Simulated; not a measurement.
# ClH5OW: molecular dynamics, part 2 of 2

Purpose: to follow the molecule's vibrations and see whether its bonds hold. The start is relaxed first. Runs: 40 steps of 2.5 fs under a Nosé-Hoover thermostat at 400 K; 166 steps of 0.5 fs at constant energy, with velocities drawn for 700 K; 166 steps of 0.5 fs at constant energy (fourth-order Milne integrator), with velocities drawn for 300 K.

RKS B3LYP-D4/def2-SVP.

### 9 Run 3

166 steps of 0.5 fs at constant energy (fourth-order milne integrator), with velocities drawn for 300 K, starting from the last frame of an earlier run, with new velocities. H is given a mass of 2.014 u.

File input.yaml:

```yaml
crystal:
  periodic: [false, false, false]
  atoms:
    - { symbol: W, position_ang: [0.203678, 0.130651, 0.266227] }
    - { symbol: Cl, position_ang: [-0.464197, 0.341168, 2.501833] }
    - { symbol: O, position_ang: [1.998837, -0.325223, 0.230354] }
    - { symbol: H, position_ang: [2.420926, -1.189558, 0.122659] }
    - { symbol: H, position_ang: [0.084897, 1.543827, -0.639254] }
    - { symbol: H, position_ang: [-1.154192, -0.914107, 0.427104] }
    - { symbol: H, position_ang: [0.01439, -1.162632, -0.752556] }
    - { symbol: H, position_ang: [-0.866476, 0.251506, -1.04791] }
basis:
  gaussian: { orbitals: def2-SVP }
hamiltonian:
  xc: b3lyp
  dispersion: d4
md:
  timestep: 0.5
  n_steps: 166
  ensemble: nve_milne
  temperature: 300.0
  initial_velocities: maxwell_boltzmann
  seed: 92442
  masses: [{ species: H, mass: 2.014 }]
```

Command:

```bash
dft run input.yaml --threads 2 --pin off --max-ram 3072MiB --backend cpu --events-out ev --progress --plain --runs-dir out
```

Standard output, cut to the lines that bear on the results:

```text
Warning: RAYON_NUM_THREADS=2 ignored (pool sized by the plan → 2); use --threads N
[...]
Functional definition: B3LYP
[...]
947 factors; integrals over basis functions are off by at most 3.3e-4 eV
[...]
mean field -16472.94510164 eV, -605.3695667221 hartree, gradient 2.0e-5 eV, S^2 0.000000; 0 other end points of the search recorded, 0 dependent functions left out
[...]
reference -16472.94539350 eV, -605.3695774477 hartree; 22, 22 occupied and 67, 67 virtual orbitals, 947 factors
md step     0: t =     0.00 fs  T =   300.0 K  F+E_penalty+E_count = -16473.22947626 eV  E_kin = 0.232668 eV  conserved = -16472.99680827 eV  (30 SCF iters)
[...]
md step    20: t =    10.00 fs  T =   309.4 K  F+E_penalty+E_count = -16473.23680335 eV  E_kin = 0.239976 eV  conserved = -16472.99682764 eV  (34 SCF iters, 9 dispersion substeps)
[...]
md step    40: t =    20.00 fs  T =   234.7 K  F+E_penalty+E_count = -16473.17886113 eV  E_kin = 0.182033 eV  conserved = -16472.99682858 eV  (36 SCF iters, 9 dispersion substeps)
[...]
md step    60: t =    30.00 fs  T =   284.2 K  F+E_penalty+E_count = -16473.21720800 eV  E_kin = 0.220384 eV  conserved = -16472.99682422 eV  (36 SCF iters, 9 dispersion substeps)
[...]
md step    80: t =    40.00 fs  T =   277.3 K  F+E_penalty+E_count = -16473.21185934 eV  E_kin = 0.215030 eV  conserved = -16472.99682885 eV  (34 SCF iters, 9 dispersion substeps)
md step    81: t =    40.50 fs  T =   275.2 K  F+E_penalty+E_count = -16473.21022837 eV  E_kin = 0.213402 eV  conserved = -16472.99682654 eV  (34 SCF iters, 9 dispersion substeps)
```

### 10 The output, continued: dynamics from the last frame of an earlier run

Output, continued, cut to the lines that bear on the results:

```text
md step    82: t =    41.00 fs  T =   274.6 K  F+E_penalty+E_count = -16473.20983090 eV  E_kin = 0.212999 eV  conserved = -16472.99683184 eV  (35 SCF iters, 9 dispersion substeps)
[...]
md step   103: t =    51.50 fs  T =   227.7 K  F+E_penalty+E_count = -16473.17344312 eV  E_kin = 0.176612 eV  conserved = -16472.99683087 eV  (35 SCF iters, 9 dispersion substeps)
[...]
md step   124: t =    62.00 fs  T =   330.2 K  F+E_penalty+E_count = -16473.25294883 eV  E_kin = 0.256121 eV  conserved = -16472.99682764 eV  (34 SCF iters, 9 dispersion substeps)
[...]
md step   145: t =    72.50 fs  T =   163.8 K  F+E_penalty+E_count = -16473.12383991 eV  E_kin = 0.127015 eV  conserved = -16472.99682464 eV  (31 SCF iters, 9 dispersion substeps)
[...]
Total energy: -16473.29493453 eV, -605.3824228435 hartree
Atom 0 at     0.215780     0.105301     0.288862 Å, force    -1.227010    -0.154987     0.015837 eV/Å
Atom 1 at    -0.551337     0.419330     2.506216 Å, force     0.392792    -0.266720    -0.884976 eV/Å
Atom 2 at     2.033600    -0.290268     0.013088 Å, force     0.065942    -0.469346     0.014968 eV/Å
Atom 3 at     2.506378    -1.063334    -0.348262 Å, force    -0.242078     0.339546     0.086915 eV/Å
Atom 4 at     0.151990     1.724907    -0.217861 Å, force     0.024976    -0.208099    -0.131533 eV/Å
Atom 5 at    -1.307346    -0.675357     0.174664 Å, force     0.520008     0.037753     0.227635 eV/Å
Atom 6 at     0.057073    -1.209179    -0.841615 Å, force     0.129401     0.694017     0.511645 eV/Å
Atom 7 at    -0.755568     0.412473    -1.074280 Å, force     0.335968     0.027835     0.159509 eV/Å
Dipole moment:     0.472875    -0.254501    -0.166549 e Å
```

Run time: 5.7 min. Hardware: 2 threads of Arm Neoverse V2, shared host; peak memory 0.17 GiB.

### 11 The trajectory

One step in 12; energies are changes from step 0:

```csv
time (fs),T (K),potential energy change (meV/atom),total energy change (meV/atom)
0.0,300,0.0,0.00
6.0,297,0.3,0.00
12.0,343,-4.1,0.00
18.0,230,6.8,0.00
24.0,346,-4.4,0.00
30.0,284,1.5,0.00
36.0,349,-4.7,0.00
42.0,276,2.4,0.00
48.0,298,0.2,0.00
54.0,270,2.9,0.00
60.0,379,-7.7,0.00
66.0,267,3.2,0.00
72.0,175,12.2,0.00
78.0,253,4.5,0.00
83.0,384,-8.1,0.00
```

time (fs), T (K) and a bar:
```
      0.0        300 ##################
      3.5        328 ######################
      7.0        282 ################
     11.0        332 #######################
     14.5        294 #################
     18.0        230 ########
     21.5        273 ##############
     25.5        342 ########################
     29.0        287 ################
     32.5        302 ##################
     36.0        349 #########################
     39.5        282 ################
     43.5        280 ###############
     47.0        307 ###################
     50.5        237 #########
     54.0        270 ##############
     57.5        359 ###########################
     61.5        345 ########################
     65.0        278 ###############
     68.5        229 ########
     72.0        175 
     76.0        172 
     79.5        306 ###################
     83.0        384 ##############################
```

### 12 Snapshots as a file

Positions (Å) and forces (eV/Å):

```xyz
8
time_fs=10.5 T=322 dE=-0.0167
W     0.200    0.131    0.268    0.968    0.474    0.927
Cl   -0.471    0.345    2.487    0.262    0.197   -0.350
O     2.028   -0.347    0.217    0.127   -0.422   -0.240
H     2.401   -1.227   -0.020   -0.294    0.736    0.143
H    -0.015    1.695   -0.473    0.090   -0.572    0.195
H    -1.070   -0.860    0.500   -0.775   -0.414   -0.478
H     0.193   -1.319   -0.604   -0.330    0.411   -0.110
H    -0.810    0.293   -1.083   -0.048   -0.410   -0.087
8
time_fs=21.0 T=257 dE=0.0334
W     0.200    0.132    0.276   -0.177   -2.151    1.212
Cl   -0.471    0.355    2.462    0.059    0.087   -0.051
O     2.049   -0.358    0.200   -0.264   -0.318   -0.484
H     2.376   -1.210   -0.183   -0.320    0.948    0.487
H    -0.087    1.683   -0.267    0.052    0.430   -0.806
H    -1.210   -0.883    0.342    0.767    0.579   -0.064
H     0.228   -1.329   -0.547   -0.333    0.303   -0.527
H    -0.755    0.159   -1.145    0.217    0.122    0.232
8
time_fs=31.0 T=286 dE=0.0108
W     0.201    0.125    0.289    1.016    0.998   -0.504
Cl   -0.470    0.367    2.437   -0.325   -0.057    0.567
O     2.034   -0.340    0.175   -0.002   -0.357   -0.471
H     2.357   -1.140   -0.287   -0.065    0.474    0.372
H    -0.103    1.729   -0.363    0.362   -0.775    0.024
H    -1.151   -0.746    0.154   -0.998   -0.690    0.401
H     0.127   -1.210   -0.710    0.257   -0.142   -0.006
H    -0.640    0.082   -1.146   -0.245    0.548   -0.382
8
time_fs=41.5 T=275 dE=0.0194
W     0.204    0.119    0.299   -1.433   -1.382   -2.285
Cl   -0.477    0.378    2.427   -0.366    0.040    0.963
O     2.008   -0.312    0.138    0.382    0.042    0.021
H     2.393   -1.055   -0.341    0.148   -0.134   -0.026
H     0.037    1.547   -0.506    0.142    0.903   -0.061
H    -1.312   -0.764    0.149    0.846    0.454    0.289
H     0.117   -1.122   -0.875    0.137    0.017    0.588
H    -0.584    0.232   -1.233    0.144    0.060    0.511
8
time_fs=52.0 T=230 dE=0.0541
W     0.202    0.110    0.298    1.619    2.345   -0.740
Cl   -0.495    0.390    2.444   -0.254    0.021    0.638
O     2.008   -0.291    0.097    0.010    0.343    0.497
H     2.469   -0.981   -0.367    0.406   -0.715   -0.406
H     0.261    1.615   -0.585   -0.122   -0.356    0.871
H    -1.231   -0.676    0.262   -0.818   -0.642   -0.406
H     0.161   -1.102   -0.819   -0.312   -0.655   -0.072
H    -0.519    0.425   -1.167   -0.528   -0.341   -0.381
8
time_fs=62.0 T=330 dE=-0.0235
W     0.205    0.109    0.291   -0.180   -1.240   -0.334
Cl   -0.518    0.403    2.477    0.136   -0.020   -0.283
O     2.032   -0.285    0.062   -0.802    0.674    0.641
H     2.536   -0.954   -0.384    0.387   -0.806   -0.409
H     0.415    1.634   -0.343   -0.376    0.418   -0.189
H    -1.315   -0.745    0.227    0.648    0.494   -0.093
H     0.094   -1.283   -0.729    0.031    0.725    0.260
H    -0.630    0.458   -1.172    0.155   -0.246    0.407
8
time_fs=72.5 T=164 dE=0.1056
W     0.208    0.105    0.285    1.072    1.415    2.538
Cl   -0.539    0.414    2.504    0.295   -0.236   -0.885
O     2.045   -0.283    0.036   -0.600    0.103    0.174
H     2.549   -0.986   -0.379    0.088   -0.364   -0.100
H     0.387    1.772   -0.149   -0.461   -0.533   -0.551
H    -1.233   -0.675    0.145   -0.591   -0.280    0.241
H     0.026   -1.250   -0.613    0.189   -0.340   -1.031
H    -0.718    0.391   -1.071    0.008    0.235   -0.386
8
time_fs=83.0 T=384 dE=-0.0652
W     0.216    0.105    0.289   -1.227   -0.155    0.016
Cl   -0.551    0.419    2.506    0.393   -0.267   -0.885
O     2.034   -0.290    0.013    0.066   -0.469    0.015
H     2.506   -1.063   -0.348   -0.242    0.340    0.087
H     0.152    1.725   -0.218    0.025   -0.208   -0.132
H    -1.307   -0.675    0.175    0.520    0.038    0.228
H     0.057   -1.209   -0.842    0.129    0.694    0.512
H    -0.756    0.412   -1.074    0.336    0.028    0.160
```

Reading of run 3. The temperature starts at 300 K and averages 274 K in the second half, where it ranges from 140 to 384 K. The total energy strays from its start by at most 0.00 meV/atom, under 0.1 % of the mean kinetic energy, which is good for a step of 0.5 fs. The bonds all hold.

### 13 What came out

This closing draws on all 2 parts.

```
                                     quantity                                      value
                      relaxation of the start                   14 moves, 4.536 eV lower
                                run 1: length                         40 steps of 2.5 fs
      run 1: temperature, first and last step                             400 and 1633 K
              run 1: temperature, second half          mean 7504 K, from 1633 to 32639 K
         run 1: potential energy, second half  +1202 meV/atom from this run's first step
run 1: largest change of the conserved energy                          26521.14 meV/atom
                run 1: bonds formed or broken                                          3
                                run 2: length                        166 steps of 0.5 fs
      run 2: temperature, first and last step                              700 and 434 K
              run 2: temperature, second half              mean 328 K, from 141 to 551 K
         run 2: potential energy, second half    +36 meV/atom from this run's first step
    run 2: largest change of the total energy                              0.31 meV/atom
                run 2: bonds formed or broken                                          0
                                run 3: length                        166 steps of 0.5 fs
      run 3: temperature, first and last step                              300 and 384 K
              run 3: temperature, second half              mean 274 K, from 140 to 384 K
         run 3: potential energy, second half     +3 meV/atom from this run's first step
    run 3: largest change of the total energy                              0.00 meV/atom
                run 3: bonds formed or broken                                          0
```

What this shows: Mean temperatures of the second halves: none that means anything (unstable run), 328 K, 274 K. Bonds changed in run 1 (an artefact of the unstable or too long step). A run of 83 fs with 8 atoms shows the motion but fixes no equilibrium value. The nuclei move classically, without zero-point motion, which matters most for hydrogen.
